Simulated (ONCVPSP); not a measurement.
# Pseudopotential generation for Re: ONCV, PBE

Aim: build the potential from the settings below, then test how well it stands in for the atom: other configurations, scattering, ghost states and the plane-wave cutoff that it needs.

Program: ONCVPSP 4.0.1. Reference atom: PBE, scalar-relativistic, spherical and spin-unpolarised. All values are calculated.

## Step 1: The atom and the settings

Typed settings, in words:

| Property | Result |
| --- | --- |
| element | rhenium (Re, Z = 75) |
| type | optimised norm-conserving Vanderbilt (ONCV) |
| frozen core | [Xe] 4f14 |
| valence charge | 7 |
| reference configuration | 5d5 6s2 |
| partial waves | 6s: rc 2.80 bohr, ncon 3, nbas 6, qcut 2.8 1/bohr, 3 projectors, debl 3.1 Ha; p scattering state at 0.34 Ha: rc 2.50 bohr, ncon 4, nbas 8, qcut 3.4 1/bohr, 2 projectors, debl 1.5 Ha; 5d: rc 2.20 bohr, ncon 4, nbas 8, qcut 8.3 1/bohr, 2 projectors, debl 3 Ha |
| local potential | polynomial inside 1.40 bohr (lpopt 5, dvloc0 0 Ha) |
| core correction | Teter function, fcfact 3.75, rcfact 1.2 |

The nodes and maxima of the atom's own shells, from an earlier all-electron run, set the scale for the radii.

All-electron outer shells of the reference configuration (PBE, scalar-relativistic, ld1.x):

```json
{"shell": "4f", "level (eV)": "-42.31", "outermost node (bohr)": "–", "outermost maximum (bohr)": "0.41"}
{"shell": "6s", "level (eV)": "-5.94", "outermost node (bohr)": "1.24", "outermost maximum (bohr)": "2.57"}
{"shell": "5d", "level (eV)": "-5.37", "outermost node (bohr)": "0.62", "outermost maximum (bohr)": "1.41"}
{"shell": "6p", "level (eV)": "-1.32", "outermost node (bohr)": "1.48", "outermost maximum (bohr)": "3.65"}
```

## Step 2: Generating the potential

The input, Re.dat:

```
# ATOM AND REFERENCE CONFIGURATION
# atsym  z   nc   nv     iexc    psfile
  Re 75.00   12    2        4      upf
#
#   n    l    f
    1    0    2.00
    2    0    2.00
    2    1    6.00
    3    0    2.00
    3    1    6.00
    3    2   10.00
    4    0    2.00
    4    1    6.00
    4    2   10.00
    4    3   14.00
    5    0    2.00
    5    1    6.00
    5    2    5.00
    6    0    2.00
#
# PSEUDOPOTENTIAL AND OPTIMIZATION
# lmax
    2
#
#   l,   rc,      ep,       ncon, nbas, qcut
    0    2.80    0.00    3    6    2.80
    1    2.50    0.34    4    8    3.40
    2    2.20    0.00    4    8    8.30
#
# LOCAL POTENTIAL
# lloc, lpopt,  rc(5),   dvloc0
    4    5    1.40    0.00
#
# VANDERBILT-KLEINMAN-BYLANDER PROJECTORs
# l, nproj, debl
    0    3    3.10
    1    2    1.50
    2    2    3.00
#
# MODEL CORE CHARGE
# icmod, fcfact, rcfact
    3    3.75    1.20
#
# LOG DERIVATIVE ANALYSIS
# epsh1, epsh2, depsh
   -2.00    5.00    0.02
#
# OUTPUT GRID
# rlmax, drl
    6.00    0.01
#
# TEST CONFIGURATIONS
# ncnf
    4
# nvcnf
#   n    l    f
    2
    5    2    5.00
    6    0    1.00
#
    2
    5    2    5.00
    6    0    0.00
#
    2
    5    2    4.00
    6    0    0.00
#
    2
    5    2    3.00
    6    0    0.00
#
```

Started as:

```bash
$ oncvpsp.x < Re.dat > Re.out
```

Output in Re.out (without the consistency checks and plot data):

```text
ONCVPSP  (Optimized Norm-Conservinng Vanderbilt PSeudopotential)
scalar-relativistic version 4.0.1

#   n    l    f        energy (Ha)
    1    0    2.00    -2.6337387E+03
    2    0    2.00    -4.5663410E+02
    2    1    6.00    -3.9844912E+02
    3    0    2.00    -1.0571942E+02
    3    1    6.00    -8.8565659E+01
    3    2   10.00    -6.9135586E+01
    4    0    2.00    -2.2062537E+01
    4    1    6.00    -1.6437217E+01
    4    2   10.00    -9.3832747E+00
    4    3   14.00    -1.5548057E+00
    5    0    2.00    -3.1329405E+00
    5    1    6.00    -1.7276131E+00
    5    2    5.00    -1.9723111E-01
    6    0    2.00    -2.1841899E-01

Reference configufation results
  iterations    28
  all-electron total energy (Ha)   -1.66922272D+04

Begin loop to  construct optimized pseudo wave functions
and semi-local pseudopoentials for all angular momenta

   Wellstate for l =  0  n =  9
     eigenvalue =   2.8816
     asymptotic potential =   3.3816
     half-point radius =  4.9478

   Wellstate for l =  0  n = 11
     eigenvalue =   5.9816
     asymptotic potential =   6.4816
     half-point radius =  5.0205

Calculating optimized projector #   1

 for l=   0

    Fraction of norm inside rc  0.459014
    Optimizing pswf for qcut=   2.80 a_B^-1,  ecut=   3.93 Ha
    Residual kinetic energy error=  1.84D-04 Ha

    Energy error per electron        Cutoff
         Ha          eV             Ha
         0.01000     0.27211        2.12
         0.00100     0.02721        3.22
         0.00010     0.00272        5.14
         0.00001     0.00027       13.68

Calculating optimized projector #   2

 for l=   0

    Fraction of norm inside rc  0.167174
    Optimizing pswf for qcut=   2.80 a_B^-1,  ecut=   3.93 Ha
    Residual kinetic energy error=  1.45D-01 Ha

    Energy error per electron        Cutoff
         Ha          eV             Ha
         0.01000     0.27211       10.17
         0.00100     0.02721       16.96
         0.00010     0.00272       29.94
         0.00001     0.00027       61.65

Calculating optimized projector #   3

 for l=   0

    Fraction of norm inside rc  0.104458
    Optimizing pswf for qcut=   2.80 a_B^-1,  ecut=   3.93 Ha
    Residual kinetic energy error=  6.03D-01 Ha

    Energy error per electron        Cutoff
         Ha          eV             Ha
         0.01000     0.27211       14.81
         0.00100     0.02721       19.90
         0.00010     0.00272       22.97
         0.00001     0.00027       44.41

WARNING wellstate: moderately localized bound state found for n= 6 l=  1
WARNING scattering state with energy  0.05000000
WARNING will be used for the first projector

   Wellstate for l =  1  n =  6
     eigenvalue =   0.0500
     asymptotic potential =   0.5500
     half-point radius =  4.9964

   Wellstate for l =  1  n =  8
     eigenvalue =   1.5500
     asymptotic potential =   2.0500
     half-point radius =  5.4600

Calculating optimized projector #   1

 for l=   1

    Fraction of norm inside rc  0.199972
    Optimizing pswf for qcut=   3.41 a_B^-1,  ecut=   5.81 Ha
    Residual kinetic energy error=  7.16D-04 Ha

    Energy error per electron        Cutoff
         Ha          eV             Ha
         0.01000     0.27211        1.09
         0.00100     0.02721        4.53
         0.00010     0.00272       29.03
         0.00001     0.00027       35.42

Calculating optimized projector #   2

 for l=   1

    Fraction of norm inside rc  0.153488
    Optimizing pswf for qcut=   3.41 a_B^-1,  ecut=   5.81 Ha
    Residual kinetic energy error=  2.02D-02 Ha

    Energy error per electron        Cutoff
         Ha          eV             Ha
         0.01000     0.27211        6.78
         0.00100     0.02721       22.48
         0.00010     0.00272       41.86
         0.00001     0.00027       51.18

   Wellstate for l =  2  n =  7
     eigenvalue =   2.8028
     asymptotic potential =   3.3028
     half-point radius =  3.4564

Calculating optimized projector #   1

 for l=   2

    Fraction of norm inside rc  0.701489
    Optimizing pswf for qcut=   8.30 a_B^-1,  ecut=  34.42 Ha
    Residual kinetic energy error=  3.48D-09 Ha

    Energy error per electron        Cutoff
         Ha          eV             Ha
         0.01000     0.27211       12.41
         0.00100     0.02721       16.82
         0.00010     0.00272       20.82
         0.00001     0.00027       24.34

Calculating optimized projector #   2

 for l=   2

    Fraction of norm inside rc  0.239868
    Optimizing pswf for qcut=   8.30 a_B^-1,  ecut=  34.42 Ha
    Residual kinetic energy error=  6.46D-08 Ha

    Energy error per electron        Cutoff
         Ha          eV             Ha
         0.01000     0.27211       14.39
         0.00100     0.02721       18.08
         0.00010     0.00272       21.10
         0.00001     0.00027       24.95

Construct Vanderbilt / Kleinmman-Bylander projectors

B matrix Hermiticity error, ll=   0
   1   2    1.3578E-04
   1   3    1.8525E-04
   2   3   -1.8606E-04

  Orthonormal projector coefficients  1.2736E+01  4.3303E+00  8.6110E-01

B matrix Hermiticity error, ll=   1
   1   2   -7.2945E-05

  Orthonormal projector coefficients  1.7822E+01  2.2582E+00

B matrix Hermiticity error, ll=   2
   1   2   -2.9036E-04

  Orthonormal projector coefficients  3.1469E+00  4.6674E-01

Model core correction analysis
  based on d2Exc/dn_idn_j

d2excae - all-electron derivatives

   -1.785290D-02   -1.196612D-02
   -1.196458D-02   -2.378182D-02

d2excps - pseudofunction derivatives with no core correction

   -3.089599D-02   -1.424725D-02
   -1.424541D-02   -2.443823D-02

rms 2nd derivative error    6.726044E-03

rmatch, rhocmatch    1.6593    1.1610

Teter function model core charge with specified parameters

d2excps - pseudofunction derivatives with core correction

   -2.397520D-02   -1.353071D-02
   -1.352893D-02   -2.433712D-02

rms 2nd derivative error    3.266727E-03

Pseudoatom total energy  -10.867134

Diagnostic tests using Vanderbilt-Kleinman-Bylander pseudopotentials
  1 or more projectors used as specified by nproj input data

   l    rcore       rmatch      e in        delta e   norm test  slope test

   0   2.8089047   2.8941891  -0.2184190   0.0000116   1.0000484   1.0002342
   0   2.8089047   2.8941891   2.8815810   0.0003470   1.0002458   1.0002458
   0   2.8089047   2.8941891   5.9815810  -0.0001818   1.0002660   1.0002660

   1   2.5071214   2.5832430   0.0500000   0.0000024   1.0001553   1.0001553
run_diag: lschvkbbe ERROR   2   2   1  60  1.55000001E+00  1.34500001E+00
   1   2.5071214   2.5832430   1.5500000  -0.2050000   0.0677858   0.1176956

   2   2.2111478   2.2782830  -0.1972311  -0.0000000   1.0000542   1.0000623
   2   2.2111478   2.2782830   2.8027689   0.0000487   1.0001749   1.0001749

 Testing for bound ghosts
   n   l    E NL Schr. Eq   E Basis Diag.   E Cutoff

   1   0       -0.218407       -0.217611     23.71

       1                       -0.939371     47.66  WARNING - GHOST(-)
   2   1       -0.048428       -0.025057     47.66

   3   2       -0.197231       -0.196309     70.49

 Testing for highly-localized positive-energy ghosts
       l    <radius>/rc     E Basis Diag.   E Cutoff

       0        0.784984        1.233643     23.71  WARNING - GHOST(+)

       0        0.902134        9.069897     23.71  WARNING - GHOST(+)

       1        0.967734       13.202751     47.66  WARNING - GHOST(+)

       1        0.922499       21.059140     47.66  WARNING - GHOST(+)

Test configuration 0

   n   l     f        eae           eps        diff
   1   0  2.0000-2633.73871380
   2   0  2.0000 -456.63410350
   2   1  6.0000 -398.44912426
   3   0  2.0000 -105.71941967
   3   1  6.0000  -88.56565872
   3   2 10.0000  -69.13558594
   4   0  2.0000  -22.06253706
   4   1  6.0000  -16.43721694
   4   2 10.0000   -9.38327472
   4   3 14.0000   -1.55480569
   5   0  2.0000   -3.13294052
   5   1  6.0000   -1.72761312
   5   2  5.0000   -0.19723111   -0.19723114   -2.80D-08
   6   0  2.0000   -0.21841899   -0.21840743    1.16D-05

    Total energies and differences
      AE_ref= -1.66922272D+04  AE_tst= -1.66922272D+04  dif=  0.00D+00
      PS_ref= -1.08671339D+01  PS_tst= -1.08671339D+01  dif= -5.33D-15
      PSP excitation error=  5.33D-15

Test configuration 1

   n   l     f        eae           eps        diff
   1   0  2.0000-2634.02579288
   2   0  2.0000 -456.91906887
   2   1  6.0000 -398.73414772
   3   0  2.0000 -106.00467843
   3   1  6.0000  -88.85092106
   3   2 10.0000  -69.42069518
   4   0  2.0000  -22.34795228
   4   1  6.0000  -16.72259074
   4   2 10.0000   -9.66852308
   4   3 14.0000   -1.84001823
   5   0  2.0000   -3.41860063
   5   1  6.0000   -2.01427839
   5   2  5.0000   -0.47561849   -0.47472041    8.98D-04
   6   0  1.0000   -0.46610948   -0.46595444    1.55D-04

    Total energies and differences
      AE_ref= -1.66922272D+04  AE_tst= -1.66918873D+04  dif=  3.40D-01
      PS_ref= -1.08671339D+01  PS_tst= -1.05271668D+01  dif=  3.40D-01
      PSP excitation error= -9.52D-05

Test configuration 2

   n   l     f        eae           eps        diff
   1   0  2.0000-2634.35423161
   2   0  2.0000 -457.24468089
   2   1  6.0000 -399.05984850
   3   0  2.0000 -106.33033121
   3   1  6.0000  -89.17658001
   3   2 10.0000  -69.74620089
   4   0  2.0000  -22.67370831
   4   1  6.0000  -17.04829363
   4   2 10.0000   -9.99405792
   4   3 14.0000   -2.16536127
   5   0  2.0000   -3.74364655
   5   1  6.0000   -2.33935568
   5   2  5.0000   -0.78703669   -0.78467438    2.36D-03

    Total energies and differences
      AE_ref= -1.66922272D+04  AE_tst= -1.66912875D+04  dif=  9.40D-01
      PS_ref= -1.08671339D+01  PS_tst= -9.92778963D+00  dif=  9.39D-01
      PSP excitation error=  3.60D-04

Test configuration 3

   n   l     f        eae           eps        diff
   1   0  2.0000-2634.84724802
   2   0  2.0000 -457.73953200
   2   1  6.0000 -399.55472357
   3   0  2.0000 -106.82248097
   3   1  6.0000  -89.66873644
   3   2 10.0000  -70.23884887
   4   0  2.0000  -23.16502723
   4   1  6.0000  -17.53966736
   4   2 10.0000  -10.48553532
   4   3 14.0000   -2.65582947
   5   0  2.0000   -4.22725511
   5   1  6.0000   -2.81277826
   5   2  4.0000   -1.21493443   -1.21729756   -2.36D-03

    Total energies and differences
      AE_ref= -1.66922272D+04  AE_tst= -1.66902905D+04  dif=  1.94D+00
      PS_ref= -1.08671339D+01  PS_tst= -8.93106031D+00  dif=  1.94D+00
      PSP excitation error=  5.93D-04

Test configuration 4

   n   l     f        eae           eps        diff
   1   0  2.0000-2635.39752218
   2   0  2.0000 -458.29200571
   2   1  6.0000 -400.10729316
   3   0  2.0000 -107.37033816
   3   1  6.0000  -90.21660823
   3   2 10.0000  -70.78750554
   4   0  2.0000  -23.71115665
   4   1  6.0000  -18.08581870
   4   2 10.0000  -11.03173663
   4   3 14.0000   -3.20025105
   5   0  2.0000   -4.75997864
   5   1  6.0000   -3.33179855
   5   2  3.0000   -1.68474720   -1.69625566   -1.15D-02

    Total energies and differences
      AE_ref= -1.66922272D+04  AE_tst= -1.66888441D+04  dif=  3.38D+00
      PS_ref= -1.08671339D+01  PS_tst= -7.47777143D+00  dif=  3.39D+00
      PSP excitation error= -6.33D-03
```

Wall time 4.7 s (1 thread of Intel Xeon Platinum 8488C, shared host).

The projector energies used in the p channel were 0.050, 1.550 Ha; the program set a typed value aside.

All-electron and pseudo partial waves u(r) = r·R(r), from the program's wave files:

```csv
r (bohr),6s AE,6s PS
0.140,-0.1306,0.0050
0.280,0.1349,0.0125
0.420,0.1384,0.0251
0.560,-0.0920,0.0445
0.700,-0.2633,0.0719
0.840,-0.3041,0.1075
0.980,-0.2421,0.1510
1.120,-0.1223,0.2013
1.260,0.0193,0.2567
1.400,0.1593,0.3155
1.540,0.2852,0.3753
1.680,0.3916,0.4339
1.820,0.4768,0.4890
1.960,0.5421,0.5384
2.100,0.5893,0.5800
2.240,0.6208,0.6122
2.380,0.6392,0.6337
2.520,0.6465,0.6443
2.660,0.6449,0.6444
2.800,0.6360,0.6360
2.940,0.6215,0.6215
3.080,0.6026,0.6026
3.220,0.5805,0.5805
3.360,0.5561,0.5561
3.500,0.5301,0.5301
3.640,0.5033,0.5033
```

Densities times 4π (e/bohr³); a dash where the program caps the true core:

```csv
r (bohr),pseudo valence,true core,model core
0.140,0.007892,–,4.286
0.420,0.3167,–,3.78
0.700,1.27,–,2.932
0.980,1.976,–,1.986
1.260,1.855,5.815,1.161
1.540,1.351,1.903,0.5761
1.820,0.9013,0.5913,0.2351
2.100,0.5977,0.1802,0.07492
2.380,0.401,0.05479,0.01675
2.660,0.2687,0.01673,0.001961
2.940,0.1783,0.005146,1.375e-05
3.220,0.1177,0.001593,8.136e-05
3.500,0.07731,0.0004963,6.315e-05
```

## Step 3: The configuration tests of the same run

The tests as a table, with energies relative to 5d5 6s2.

```csv
valence configuration,charge,ΔE all-electron (eV),error AE − PS (meV)
5d5 6s1,+1,9.248,-2.6
5d5 6s0,+2,25.571,+9.8
5d4 6s0,+3,52.699,+16
5d3 6s0,+4,92.057,-172
```

## Step 4: Logarithmic derivatives

Taken from the files of the generation run. The phase is arctan(r·R′/R) of the radial function R, unwrapped, with energies in Ha. A pole is an energy at which the radial function vanishes at the test radius. The pseudo phase is shifted by a multiple of π to meet the all-electron one at the reference energy. Levels narrower than the energy grid can be missing from the poles. The last column is the largest difference on the grid between −0.5 and +0.5 Ha.

| channel | radius (bohr) | reference (Ha) | poles AE | poles PS | window around the reference with phases within 0.05 rad (Ha) | largest difference near zero (rad) |
| --- | --- | --- | --- | --- | --- | --- |
| s | 2.84 | -0.22 | 0.63, 4.50 | 0.61, 1.21, 4.50 | below 1.1 | 0.003 |
| p | 2.54 | 0.05 | -1.68, 2.08 | -0.91, 2.08 | -0.7 to 3.5 | 0.012 |
| d | 2.24 | -0.20 | 0.35 | 0.35 | the whole range | 0.000 |

Phases (rad) along the scan:

```csv
E (Ha),p AE,p PS,d AE,d PS
-1.98,1.164,1.296,1.253,1.253
-1.62,-1.675,1.248,1.194,1.194
-1.26,-1.846,1.150,1.088,1.088
-0.90,-1.951,-1.657,0.838,0.838
-0.54,-2.118,-2.091,-0.059,-0.059
-0.18,-2.512,-2.508,-1.165,-1.165
0.18,-3.475,-3.474,-1.491,-1.491
0.54,-4.187,-4.184,-1.642,-1.642
0.90,-4.448,-4.447,-1.761,-1.761
1.26,-4.571,-4.571,-1.905,-1.905
1.62,-4.645,-4.645,-2.169,-2.170
1.98,-4.700,-4.699,-2.862,-2.863
2.34,-4.746,-4.744,-3.860,-3.860
2.70,-4.793,-4.786,-4.276,-4.276
3.06,-4.849,-4.832,-4.445,-4.445
3.42,-4.934,-4.890,-4.536,-4.536
3.78,-5.105,-4.975,-4.594,-4.594
4.14,-5.677,-5.128,-4.635,-4.635
4.50,-7.045,-5.499,-4.668,-4.668
4.86,-7.497,-6.464,-4.696,-4.697
```

## Step 5: Plane-wave cutoff and ghosts

Read off the output, the cutoffs (Ha) at which the residual kinetic energy of the hardest occupied pseudo-wave falls to 1 and 0.1 mHa per electron: 17 Ha and 21 Ha.

The program's own ghost test: GHOST(-) flagged for p at -25.6 eV; GHOST(+) flagged for s at 33.6 eV, s at 246.8 eV, p at 359.3 eV, p at 573.0 eV.

Cutoff (Ha) at which the first wave of each channel reaches a given error (Ha per electron):

```csv
error,s,p,d
1.0e-02,2.1,1.1,12.4
3.2e-03,2.6,2.3,14.7
1.0e-03,3.2,4.5,16.8
3.2e-04,3.9,16.7,18.8
1.0e-04,5.1,29.0,20.8
3.2e-05,10.5,32.5,22.6
1.0e-05,13.7,35.4,24.3
```

## Step 6: Results

| quantity | value |
| --- | --- |
| cutoffs for 1 and 0.1 mHa per electron, occupied waves | 17 Ha and 21 Ha |
| bound ghosts | p at -25.56 eV |
| GHOST(+) flags | s at 34 eV, s at 247 eV, p at 359 eV, p at 573 eV |
| largest test error (AE − PS) | -172 meV, for 5d3 6s0 |
| largest phase difference near zero energy, channels read | 0.012 rad |
| rms error of d²Exc/dn², without and with the model core | 6.73 and 3.27 mHa |
| projector energies reset by the program | p: 0.050, 1.550 Ha |

In words: It has a bound ghost (p), a state that the atom doesn't have, and that rules the file out. The worst unpolarised test, 5d3 6s0, is off by 172 meV on 92.1 eV; by total energies transferability rates as fair for so large an energy. That test lies far up in energy; among those under 40 eV, nearer to bonding, the largest error is 9.8 meV. By its cutoff, 17 Ha for the looser tolerance, it is soft on the atom at that tolerance. At the looser tolerance the 5d wave is the slowest; 6s needs 3 Ha. Near zero energy the phases of the channels with partial waves agree within 0.012 rad. The program also flags highly localised states, GHOST(+) (s, p).
